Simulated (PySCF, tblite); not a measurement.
# C3H13Ge2N: geometry, infrared bands and NMR shifts

Wanted: the infrared bands and NMR shifts of C3H13Ge2N (`CC[C@H]([GeH3])[NH][GeH3]`), by calculation.

Programs: tblite 0.8.0 and PySCF 2.14.0, with density-fitted response routines of our own. Each step states its level of theory. These are calculated values for one molecule in the gas phase, unless marked as measured. Atoms are numbered from 0 throughout.

## Step 1: The starting structure

19 atoms, charge 0, multiplicity 1; geometry from: force field or distance geometry start.

Bonds of the start (Å): C0–C1 1.50, C1–C2 1.54, C2–Ge3 1.96, C2–N4 1.42, N4–Ge5 1.83, C0–H6 1.12, C0–H7 1.12, C0–H8 1.11, C1–H9 1.11, C1–H10 1.11, C2–H11 1.11, Ge3–H12 1.54, Ge3–H13 1.55, Ge3–H14 1.54, N4–H15 1.03, Ge5–H16 1.56, Ge5–H17 1.54, Ge5–H18 1.56.

## Step 2: Relaxing the molecule with GFN2-xTB

The job: settings as JSON, then the geometry in Å.

```
{"job": {"kind": "relax", "xc": "GFN2-xTB", "basis": "xTB"}, "charge": 0, "multiplicity": 1}
C     -1.817600    -1.618700     0.711000
C     -1.551200    -0.261800     0.127900
C     -0.160800     0.266800     0.539900
Ge    -0.059500     2.019400    -0.336900
N      0.775000    -0.649500    -0.000500
Ge     2.543300    -0.296000     0.287700
H     -2.298600    -2.241000    -0.090300
H     -0.829300    -2.088800     0.933800
H     -2.442500    -1.562300     1.628100
H     -2.330400     0.497100     0.360500
H     -1.526900    -0.340400    -0.979900
H     -0.124600     0.358200     1.647800
H     -0.348600     1.787500    -1.828900
H      1.332100     2.666400    -0.151100
H     -1.157100     2.925800     0.257900
H      0.617700    -0.826000    -1.004600
H      3.367500    -1.138800    -0.737300
H      3.073300    -0.676200     1.684700
H      2.928600     1.187300    -0.027000
```

Started as:

```bash
> OMP_NUM_THREADS=1 python probes_run.py task.json out
```

The driver reads the jobs from task.json and runs them one after another.

The log of the run:

```text
step      E/eV     max force
  0    -538.35852    1.996
  1    -538.54665    0.954
  2    -538.64972    0.627
  3    -538.69583    0.627
  4    -538.72714    0.340
  5    -538.75139    0.311
  6    -538.76906    0.355
  7    -538.78877    0.387
  8    -538.80953    0.376
  9    -538.82925    0.333
 10    -538.84168    0.218
 11    -538.84922    0.210
 12    -538.85542    0.197
 13    -538.86165    0.229
 14    -538.86701    0.178
 15    -538.87117    0.167
 16    -538.87501    0.150
 17    -538.87949    0.185
 18    -538.88419    0.169
 19    -538.88812    0.130
 20    -538.89174    0.130
 21    -538.89671    0.200
 22    -538.90434    0.274
 23    -538.91356    0.309
 24    -538.92123    0.210
 25    -538.92693    0.147
 26    -538.93187    0.185
 27    -538.93797    0.227
 28    -538.94505    0.226
 29    -538.95144    0.165
 30    -538.95707    0.174
 31    -538.96391    0.288
 32    -538.97392    0.426
 33    -538.98534    0.395
 34    -538.99307    0.221
 35    -538.98365    0.593
 36    -539.00030    0.129
 37    -539.00250    0.121
 38    -539.00920    0.111
 39    -539.01066    0.085
 40    -539.01253    0.068
 41    -539.01335    0.070
 42    -539.01471    0.079
 43    -539.01560    0.082
 44    -539.01637    0.065
 45    -539.01699    0.056
 46    -539.01755    0.055
 47    -539.01794    0.040
 48    -539.01825    0.040
 49    -539.01859    0.051
 50    -539.01902    0.070
 51    -539.01943    0.053
 52    -539.01972    0.038
 53    -539.01993    0.034
 54    -539.02016    0.053
 55    -539.02042    0.064
 56    -539.02064    0.038
 57    -539.02078    0.030
 58    -539.02090    0.029
 59    -539.02107    0.049
 60    -539.02136    0.068
 61    -539.02173    0.057
 62    -539.02208    0.042
 63    -539.02236    0.046
 64    -539.02263    0.045
 65    -539.02297    0.056
 66    -539.02339    0.075
 67    -539.02379    0.066
 68    -539.02409    0.034
 69    -539.02432    0.031
 70    -539.02453    0.043
 71    -539.02473    0.042
 72    -539.02490    0.029
 73    -539.02503    0.032
 74    -539.02516    0.031
 75    -539.02532    0.043
 76    -539.02551    0.037
 77    -539.02574    0.039
 78    -539.02602    0.044
 79    -539.02634    0.048
 80    -539.02671    0.061
 81    -539.02709    0.047
 82    -539.02742    0.040
 83    -539.02769    0.035
 84    -539.02791    0.037
 85    -539.02810    0.033
 86    -539.02823    0.021
 87    -539.02832    0.022
 88    -539.02841    0.024
 89    -539.02855    0.035
 90    -539.02872    0.037
 91    -539.02883    0.023
 92    -539.02887    0.013
 93    -539.02889    0.011
 94    -539.02891    0.011
 95    -539.02894    0.013
 96    -539.02897    0.011
 97    -539.02898    0.012
 98    -539.02900    0.009
```

Along the way: (not every step is listed)

```csv
step,energy from step 0 (eV),largest force (eV/Å)
0,0.0000,1.9962
1,-0.1881,0.9540
2,-0.2912,0.6269
3,-0.3373,0.6274
4,-0.3686,0.3404
5,-0.3929,0.3107
6,-0.4105,0.3546
7,-0.4303,0.3868
8,-0.4510,0.3760
16,-0.5165,0.1499
24,-0.5627,0.2102
32,-0.6154,0.4259
40,-0.6540,0.0680
48,-0.6597,0.0402
56,-0.6621,0.0380
64,-0.6641,0.0448
72,-0.6664,0.0295
80,-0.6682,0.0605
88,-0.6699,0.0235
93,-0.6704,0.0115
94,-0.6704,0.0110
95,-0.6704,0.0132
96,-0.6704,0.0109
97,-0.6705,0.0119
98,-0.6705,0.0088
```

Distances of close pairs at the start and the end, largest changes first:

| bond | before (Å) | after (Å) | change (Å) |
| --- | --- | --- | --- |
| Ge5–H16 | 1.562 | 1.493 | -0.069 |
| Ge5–H18 | 1.565 | 1.510 | -0.055 |
| Ge5–H17 | 1.542 | 1.495 | -0.047 |
| Ge3–H13 | 1.546 | 1.499 | -0.046 |
| Ge3–H14 | 1.543 | 1.499 | -0.044 |
| C2–Ge3 | 1.962 | 2.005 | +0.043 |
| Ge3–H12 | 1.537 | 1.501 | -0.037 |
| C0–H6 | 1.123 | 1.088 | -0.035 |

The final coordinates are the input of the step that follows.

## Step 3: Infrared spectrum with GFN2-xTB

The job: settings as JSON, then the geometry in Å.

```
{"job": {"kind": "ir", "xc": "GFN2-xTB", "basis": "xTB"}, "charge": 0, "multiplicity": 1}
C     -1.610387    -1.693812     0.741658
C     -1.538284    -0.326782     0.074775
C     -0.185687     0.352733     0.293795
Ge    -0.239049     2.224829    -0.423165
N      0.885125    -0.438128    -0.276854
Ge     2.545754    -0.474183     0.415271
H     -2.569485    -2.166917     0.543072
H     -0.817649    -2.335941     0.364913
H     -1.489228    -1.596605     1.818547
H     -2.324638     0.321631     0.472965
H     -1.708631    -0.435397    -1.000663
H      0.004069     0.408978     1.372285
H     -0.491614     2.213066    -1.902391
H      1.068258     2.934676    -0.235555
H     -1.300953     3.083090     0.194996
H      0.798571    -0.505988    -1.282203
H      3.255862    -1.561443    -0.321266
H      2.366676    -0.799329     1.863031
H      3.341487     0.804771     0.309654
```

The log of the run:

```text
mode    cm-1     km/mol
  1      43.2      0.16
  2      83.3      0.03
  3      93.8      0.08
  4      99.4      0.72
  5     125.9      0.18
  6     173.1      0.42
  7     215.3      2.11
  8     230.6      2.99
  9     285.3      0.47
 10     347.0      1.72
 11     437.3     72.97
 12     468.0     79.85
 13     505.3    129.89
 14     540.3     76.38
 15     565.5    138.17
 16     673.5     59.38
 17     694.6    132.03
 18     753.8    561.63
 19     776.4     71.47
 20     816.0    209.41
 21     823.5     23.81
 22     849.6    126.42
 23     856.4    141.59
 24     865.7    136.10
 25     935.6      6.27
 26    1022.6     31.84
 27    1069.6     25.00
 28    1102.4      2.71
 29    1132.5     55.47
 30    1167.7     32.49
 31    1231.3      4.96
 32    1274.2      0.55
 33    1333.2      9.29
 34    1359.7     38.98
 35    1409.3      2.13
 36    1474.8      0.25
 37    1495.8      3.57
 38    1501.7      3.22
 39    1902.4    237.28
 40    1938.6    167.65
 41    2017.3    379.91
 42    2039.4    419.75
 43    2045.9    542.41
 44    2079.1    524.86
 45    2888.3     48.72
 46    2936.1     53.89
 47    2949.8     36.16
 48    3029.6     47.17
 49    3032.4     39.69
 50    3039.4     21.96
 51    3389.9      4.37
```

Which atoms move in the most intense modes:

| cm⁻¹ | km/mol | atoms |
| --- | --- | --- |
| 754 | 561.6 | H13 22 %, H14 21 %, H12 18 %, H17 11 % |
| 816 | 209.4 | H16 38 %, H18 22 %, H17 17 % |
| 1902 | 237.3 | H18 92 % |
| 1939 | 167.7 | H12 35 %, H14 34 %, H13 30 % |
| 2017 | 379.9 | H17 55 %, H16 37 % |
| 2039 | 419.8 | H12 62 %, H13 22 %, H14 13 % |
| 2046 | 542.4 | H14 50 %, H13 45 % |
| 2079 | 524.9 | H16 58 %, H17 39 % |

## Step 4: Shielding tensors: PBE0/pcSseg-1

The job, as its differences from that of step 3:

```diff
@@ -1,2 +1,2 @@
-{"job": {"kind": "ir", "xc": "GFN2-xTB", "basis": "xTB"}, "charge": 0, "multiplicity": 1}
+{"job": {"kind": "nmr", "xc": "PBE0", "basis": "pcSseg-1"}, "charge": 0, "multiplicity": 1}
 C     -1.610387    -1.693812     0.741658
```

With the program's defaults for keys left out, this is: GIAO PBE0/pcSseg-1 NMR shielding, non-relativistic, gas phase.

The log of the run:

```text
coarse grid: 67632 points
cycle   1  E = -4329.5627315058  dE = -9.585e-01  |g| = 1.233e+00  |ddm| = 3.952e+00
cycle   2  E = -4329.4831561949  dE =  7.958e-02  |g| = 1.304e+00  |ddm| = 1.305e+00
cycle   3  E = -4329.6653950642  dE = -1.822e-01  |g| = 2.124e-01  |ddm| = 9.636e-01
cycle   4  E = -4329.6741683464  dE = -8.773e-03  |g| = 8.279e-02  |ddm| = 2.532e-01
cycle   5  E = -4329.6754768654  dE = -1.309e-03  |g| = 8.328e-03  |ddm| = 7.746e-02
cycle   6  E = -4329.6754912804  dE = -1.441e-05  |g| = 2.918e-03  |ddm| = 1.071e-02
cycle   7  E = -4329.6754931572  dE = -1.877e-06  |g| = 7.144e-04  |ddm| = 2.894e-03
final grid: 140528 points
cycle   8  E = -4329.6754236710  dE = -2.680e-08  |g| = 9.088e-04  |ddm| = 2.247e-03
cycle   9  E = -4329.6754235374  dE =  1.336e-07  |g| = 1.231e-03  |ddm| = 1.732e-03
cycle  10  E = -4329.6754238444  dE = -3.070e-07  |g| = 7.664e-05  |ddm| = 9.410e-04
cycle  11  E = -4329.6754238456  dE = -1.161e-09  |g| = 2.201e-05  |ddm| = 8.415e-05
cycle  12  E = -4329.6754238456  dE = -8.367e-11  |g| = 4.929e-06  |ddm| = 2.165e-05
converged SCF energy = -4329.6754238456

GIAO shielding tensors (ppm)
atom      isotropic    diamagn.    paramagn.     s11        s22        s33       span
  0 C      172.915     245.819     -72.904    153.674    176.892    188.177     34.503
  1 C      150.285     247.451     -97.166    138.662    142.744    169.449     30.788
  2 C      134.161     246.447    -112.287    110.812    134.348    157.323     46.511
  3 Ge    1579.638    2756.164   -1176.526   1489.340   1543.121   1706.453    217.113
  4 N      239.705     325.819     -86.114    196.045    229.338    293.732     97.687
  5 Ge    1468.929    2756.285   -1287.356   1331.663   1409.032   1666.092    334.430
  6 H       30.672      27.989       2.683     25.636     27.805     38.575     12.939
  7 H       29.569      30.404      -0.835     24.017     30.883     33.806      9.789
  8 H       31.115      29.830       1.286     26.767     29.094     37.484     10.717
  9 H       29.946      31.585      -1.639     23.635     30.798     35.403     11.768
 10 H       30.256      32.365      -2.109     25.377     31.081     34.310      8.933
 11 H       29.138      33.770      -4.632     26.896     28.728     31.791      4.895
 12 H       28.608      30.192      -1.585     22.562     23.892     39.369     16.807
 13 H       28.013      30.118      -2.105     20.622     24.398     39.019     18.397
 14 H       28.146      29.734      -1.588     21.204     22.735     40.501     19.297
 15 H       32.715      35.882      -3.168     23.281     32.780     42.083     18.802
 16 H       27.403      28.995      -1.591     20.282     22.653     39.275     18.993
 17 H       27.563      29.828      -2.265     20.589     23.829     38.271     17.682
 18 H       26.893      29.157      -2.265     19.163     23.190     38.325     19.163
```

Wall time 44 s (1 thread of Arm Neoverse V2, shared host); peak memory 1.1 GiB.

Shifts follow as δ = σ(reference) − σ, with reference shieldings (ppm) from runs at the same level and on the same kind of geometry: 1H TMS 31.72, 13C TMS 186.9, 15N NH3 267.7, 73Ge GeMe4 1331. The references are single molecules in the gas phase, so shifts against H2O, NH3, PH3, H3PO4 or CFCl3 are not on the usual liquid scales and can be off by tens of ppm. Atoms listed in one row are averaged.

```
        atoms                               environment  σ (ppm)  δ (ppm)
           C2                 sp3 CH bonded to Ge and N    134.2     52.8
           C1                                   sp3 CH2    150.3     36.6
           C0                             methyl carbon    172.9     14.0
H16, H17, H18       hydrogen on a germanium bonded to N    27.29     4.43
H12, H13, H14       hydrogen on a germanium bonded to C    28.26     3.46
          H11  hydrogen on an sp3 CH bonded to Ge and N    29.14     2.58
           H9                    hydrogen on an sp3 CH2    29.95     1.77
          H10                    hydrogen on an sp3 CH2    30.26     1.46
   H6, H7, H8               hydrogen on a methyl carbon    30.45     1.26
          H15    hydrogen on a nitrogen bonded to C, Ge    32.71    -1.00
          Ge5                germanium bonded to N, 3 H     1469     -138
          Ge3                germanium bonded to C, 3 H     1580     -249
           N4               nitrogen bonded to C, Ge, H    239.7     28.0
```

The run also stored atomic charges by several schemes (e):

| atoms | Mulliken | IAO | Hirshfeld | ESP fit |
| --- | --- | --- | --- | --- |
| C0 | -0.24 | -0.42 | -0.12 | -0.25 |
| C1 | -0.21 | -0.25 | -0.07 | 0.00 |
| C2 | -0.31 | -0.20 | -0.05 | 0.03 |
| Ge3 | 0.27 | 0.42 | 0.27 | 0.08 |
| N4 | -0.71 | -0.63 | -0.23 | -0.57 |
| Ge5 | 0.45 | 0.62 | 0.35 | 0.37 |

Mayer bond orders: C0–C1 1.06, C1–C2 0.99, C2–Ge3 0.89, C2–N4 0.90, N4–Ge5 0.89.

## Step 5: What came out

| quantity | value |
| --- | --- |
| strongest single infrared mode (GFN2-xTB) | 754 cm⁻¹, 562 km/mol |
| zero-point energy (GFN2-xTB) | 88.8 kcal/mol |
| 13C shifts against TMS (PBE0/pcSseg-1) | 52.8, 36.6, 14.0 ppm |
| 1H shifts against TMS (PBE0/pcSseg-1, means over atoms taken as alike) | 4.43, 3.46, 2.58, 1.77, 1.46, 1.26, -1.00 ppm |
| 73Ge shifts against GeMe4 (PBE0/pcSseg-1) | -138, -249 ppm |
| 15N shifts against NH3 (PBE0/pcSseg-1) | 28.0 ppm |

The optimisation took 98 steps and gained 0.670 eV; among the close pairs (by a distance rule), Ge5–H16 changed most, from 1.562 to 1.493 Å. No mode is imaginary among the 51: a minimum at this level. The strongest single mode, at 754 cm⁻¹, is carried by H13, H14, H12, H17. Unscaled tight-binding wavenumbers are off by several per cent, some by more. Its intensities can rank the bands wrongly. At PBE0/pcSseg-1: Shielding is most anisotropic at Ge5 (span 334 ppm, paramagnetic term -1287 ppm). Spin-orbit coupling is left out, which matters for shieldings and couplings at and beside the heavy atoms.
